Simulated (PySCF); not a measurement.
# C6H5Cl: excited-state relaxation

What do calculations give for the excited-state relaxation of C6H5Cl (`Clc1ccccc1`)?

Programs: PySCF 2.14.0, with routines of our own; each step states its level. All values are computed. Atoms count from 0.

## 1. The starting structure

12 atoms, charge 0, multiplicity 1; geometry from: GFN2-xTB.

## 2. Geometry optimisation at PBE0/6-31+G*

The job: settings as JSON, then the geometry in Å.

```
{"job": {"xc": "PBE0", "basis": "6-31+G*", "grid": 1, "kind": "geom"}, "charge": 0, "multiplicity": 1}
Cl     3.042687     0.218554    -0.005508
C      1.316441     0.094595    -0.004410
C      0.549692     1.248321     0.010284
C     -0.830312     1.141913     0.011278
C     -1.435959    -0.103330    -0.000586
C     -0.657981    -1.248812    -0.015506
C      0.723057    -1.157157    -0.017145
H      1.028559     2.214907     0.021523
H     -1.432451     2.037986     0.022778
H     -2.512696    -0.180709     0.003034
H     -1.125473    -2.221816    -0.024227
H      1.335634    -2.045137    -0.027543
```

On the command line:

```console
> OMP_NUM_THREADS=1 python excited_run.py task.json out
```

One launch serves the whole session: the jobs run in the order shown.

The program printed:

```text
step   0  E = -691.40396299  max force = 0.005234
step   1  E = -691.40461103  max force = 0.002549
step   2  E = -691.40461990  max force = 0.001382
step   3  E = -691.40462438  max force = 0.000678
step   4  E = -691.40462536  max force = 0.000468
step   5  E = -691.40462607  max force = 0.000324
optimisation converged
```

Wall time 33 s (1 thread of Arm Neoverse V1, shared host); peak memory 0.61 GiB.

Relaxation path:

```csv
step,energy from step 0 (eV),largest force component (eV/Å)
0,0.0000,0.2691
1,-0.0176,0.1311
2,-0.0179,0.0711
3,-0.0180,0.0349
4,-0.0180,0.0241
5,-0.0180,0.0167
```

Distances of close pairs at the start and the end, largest changes first:

```csv
bond,before (Å),after (Å),change (Å)
Cl0–C1,1.731,1.741,+0.010
C5–C6,1.384,1.394,+0.009
C2–C3,1.384,1.394,+0.009
C4–C5,1.385,1.394,+0.009
C3–C4,1.385,1.394,+0.009
C5–H10,1.080,1.087,+0.007
C1–C6,1.385,1.393,+0.007
C3–H8,1.080,1.087,+0.007
```

The end geometry stands in the next job.

```csv
at the end point,value
point group (found at 0.08 Å tolerance),C2v
"rotational constants (GHz, main isotopes)","5.690, 1.573, 1.232"
dipole moment (D),1.84
```

## 3. Excited-state relaxation: TDDFT PBE0/6-31+G*

The job: settings as JSON, then the geometry in Å.

```
{"job": {"kind": "xopt", "state": "S1", "method": "TDDFT", "freq": false, "xc": "PBE0", "basis": "6-31+G*", "grid": 1}, "charge": 0, "multiplicity": 1}
Cl     4.047221     0.420064     0.011887
C      2.311673     0.287608     0.015038
C      1.539748     1.446603     0.030979
C      0.150710     1.334795     0.033403
C     -0.457578     0.080815     0.020128
C      0.330603    -1.068739     0.004263
C      1.720902    -0.973478     0.001640
H      2.021986     2.419244     0.041212
H     -0.456059     2.236556     0.045740
H     -1.541155    -0.000126     0.022074
H     -0.135785    -2.050513    -0.006120
H      2.342059    -1.863849    -0.010586
```

Method: TDDFT PBE0/6-31+G* excited-state geometry optimisation, gas phase.

The program printed:

```text
final grid: 49760 points
cycle   1  E = -691.3740288311  dE =  1.154e+00  |g| = 3.269e-01  |ddm| = 1.093e+01
cycle   2  E = -691.3633952995  dE =  1.063e-02  |g| = 3.964e-01  |ddm| = 2.491e+00
cycle   3  E = -691.4023885798  dE = -3.899e-02  |g| = 8.554e-02  |ddm| = 1.500e+00
cycle   4  E = -691.4043952033  dE = -2.007e-03  |g| = 2.859e-02  |ddm| = 2.670e-01
cycle   5  E = -691.4046035861  dE = -2.084e-04  |g| = 8.923e-03  |ddm| = 1.366e-01
cycle   6  E = -691.4046257605  dE = -2.217e-05  |g| = 1.078e-03  |ddm| = 3.525e-02
cycle   7  E = -691.4046260165  dE = -2.559e-07  |g| = 4.391e-04  |ddm| = 7.612e-03
cycle   8  E = -691.4046260638  dE = -4.734e-08  |g| = 9.148e-05  |ddm| = 2.870e-03
cycle   9  E = -691.4046260664  dE = -2.595e-09  |g| = 1.377e-05  |ddm| = 6.233e-04
cycle  10  E = -691.4046260664  dE = -4.843e-11  |g| = 4.995e-06  |ddm| = 7.012e-05
converged SCF energy = -691.4046260664

vertical S1 at the ground-state geometry: 5.3162 eV
step    E(state)/Eh    max force   excitation/eV  root
  0    -691.20782150   0.051204     5.3081      1
  1    -691.21406618   0.009336     5.0342      1
  2    -691.21418283   0.004338     5.0431      1
  3    -691.21426223   0.002463     5.0405      1
  4    -691.21427808   0.001788     5.0344      1
  5    -691.21429751   0.000584     5.0416      1
  6    -691.21430200   0.000269     5.0396      1
optimisation converged
vertical emission 5.0396 eV, adiabatic 5.1790 eV, Stokes shift 0.2766 eV, reorganisation 0.1372 (excited) and 0.1394 eV (ground)
```

Run time: 100 s. Hardware: 1 thread of Arm Neoverse V1, shared host; peak memory 0.84 GiB.

In short:

```csv
quantity,value
"vertical absorption, S1",5.32 eV
"adiabatic energy, S1",5.18 eV
"vertical emission, S1",5.04 eV
"Stokes shift, S1",0.28 eV
"geometry moved (RMSD), S1",0.033 Å
```

Bonds of the start that changed most:

```csv
bond,start (Å),end (Å)
C2–C3,1.393,1.425
C5–C6,1.394,1.425
Cl0–C1,1.741,1.711
C1–C2,1.393,1.421
C6–C1,1.393,1.421
C3–C4,1.394,1.418
```

## 4. Excited-state relaxation: UKS PBE0/6-31+G*

The job, as its differences from that of step 3:

```diff
@@ -1,2 +1,2 @@
-{"job": {"kind": "xopt", "state": "S1", "method": "TDDFT", "freq": false, "xc": "PBE0", "basis": "6-31+G*", "grid": 1}, "charge": 0, "multiplicity": 1}
+{"job": {"kind": "xopt", "state": "T1", "method": "UKS", "freq": false, "xc": "PBE0", "basis": "6-31+G*", "grid": 1}, "charge": 0, "multiplicity": 1}
 Cl     4.047221     0.420064     0.011887
```

Method: UKS PBE0/6-31+G* excited-state geometry optimisation, gas phase.

The program printed:

```text
final grid: 49760 points
cycle   1  E = -691.3740288311  dE =  1.154e+00  |g| = 3.269e-01  |ddm| = 1.093e+01
cycle   2  E = -691.3633952995  dE =  1.063e-02  |g| = 3.964e-01  |ddm| = 2.491e+00
cycle   3  E = -691.4023885798  dE = -3.899e-02  |g| = 8.554e-02  |ddm| = 1.500e+00
cycle   4  E = -691.4043952033  dE = -2.007e-03  |g| = 2.859e-02  |ddm| = 2.670e-01
cycle   5  E = -691.4046035861  dE = -2.084e-04  |g| = 8.923e-03  |ddm| = 1.366e-01
cycle   6  E = -691.4046257605  dE = -2.217e-05  |g| = 1.078e-03  |ddm| = 3.525e-02
cycle   7  E = -691.4046260165  dE = -2.559e-07  |g| = 4.391e-04  |ddm| = 7.612e-03
cycle   8  E = -691.4046260638  dE = -4.734e-08  |g| = 9.148e-05  |ddm| = 2.870e-03
cycle   9  E = -691.4046260664  dE = -2.595e-09  |g| = 1.377e-05  |ddm| = 6.233e-04
cycle  10  E = -691.4046260664  dE = -4.843e-11  |g| = 4.995e-06  |ddm| = 7.012e-05
converged SCF energy = -691.4046260664

vertical T1 at the ground-state geometry: 4.2156 eV
step    E(state)/Eh    max force   <S^2>
  0    -691.25066150   0.084818    2.0191
  1    -691.26203582   0.025507    2.0205
  2    -691.26684698   0.014358    2.0248
  3    -691.26852596   0.016351    2.0300
  4    -691.26989952   0.006534    2.0290
  5    -691.26995615   0.005512    2.0297
  6    -691.27033339   0.002054    2.0317
  7    -691.27034244   0.004969    2.0337
  8    -691.27048529   0.001451    2.0345
  9    -691.27058398   0.001402    2.0365
 10    -691.27071014   0.001659    2.0389
 11    -691.27088904   0.002990    2.0411
 12    -691.27114551   0.006037    2.0425
 13    -691.27150077   0.009936    2.0414
 14    -691.27197433   0.018266    2.0386
 15    -691.27317678   0.020152    2.0342
 16    -691.27383067   0.034205    2.0353
 17    -691.27737714   0.014624    2.0388
 18    -691.27731918   0.010608    2.0332
 19    -691.27866617   0.003297    2.0363
 20    -691.27941249   0.001722    2.0400
 21    -691.27960871   0.001582    2.0439
 22    -691.27968668   0.001001    2.0429
 23    -691.27969364   0.000273    2.0428
optimisation converged
vertical emission 1.2879 eV, adiabatic 3.3996 eV, Stokes shift 2.9277 eV, reorganisation 0.8160 (excited) and 2.1117 eV (ground)
```

It took 6 min on 1 thread of Arm Neoverse V1, shared host; peak memory 0.83 GiB.

Warnings kept with the result: 1 SCF or response steps did not converge.

Key values:

```csv
quantity,value
"vertical gap at the ground-state geometry, T1",4.22 eV
"adiabatic energy, T1",3.40 eV
"vertical gap at the relaxed geometry, T1",1.29 eV
"difference of the two gaps, T1",2.93 eV
"geometry moved (RMSD), T1",0.638 Å
```

Bonds of the start that changed most:

```csv
bond,start (Å),end (Å)
C1–C2,1.393,1.473
C6–C1,1.393,1.473
Cl0–C1,1.741,1.789
C3–C4,1.394,1.424
C4–C5,1.394,1.424
C2–C3,1.393,1.366
```

## 5. What came out

| quantity | value |
| --- | --- |
| point group | C2v |
| rotational constants (main isotopes) | 5.69, 1.57, 1.23 GHz |
| vertical absorption, S1 (step 3, TDDFT PBE0/6-31+G*) | 5.32 eV |
| adiabatic energy, S1 (step 3, TDDFT PBE0/6-31+G*) | 5.18 eV |
| vertical emission, S1 (step 3, TDDFT PBE0/6-31+G*) | 5.04 eV |
| Stokes shift, S1 (step 3, TDDFT PBE0/6-31+G*) | 0.28 eV |
| vertical gap at the ground-state geometry, T1 (step 4, UKS PBE0/6-31+G*) | 4.22 eV |
| adiabatic energy, T1 (step 4, UKS PBE0/6-31+G*) | 3.40 eV |
| vertical gap at the relaxed geometry, T1 (step 4, UKS PBE0/6-31+G*) | 1.29 eV |
| difference of the two gaps, T1 (step 4, UKS PBE0/6-31+G*) | 2.93 eV |

**Reading.** Relaxing lowered the energy by 0.018 eV in 5 steps; the close pair that moved most is Cl0–C1, from 1.731 to 1.741 Å. No frequency check was run at this level, so the end point may be a saddle. Where no frequencies were run, the relaxed excited state may be a saddle. In step 3 (excited-state relaxation), among the bonds C2–C3 changes most, from 1.393 to 1.425 Å. In step 4 the harmonic model is doubtful. In step 4 (excited-state relaxation), among the bonds C1–C2 changes most, from 1.393 to 1.473 Å. The atoms move far more than that, so angles or torsions carry the main change. ΔSCF (UKS) and response values aren't on one footing and may follow different states, so their differences aren't method errors alone, and singlets and triplets from the two don't rank.
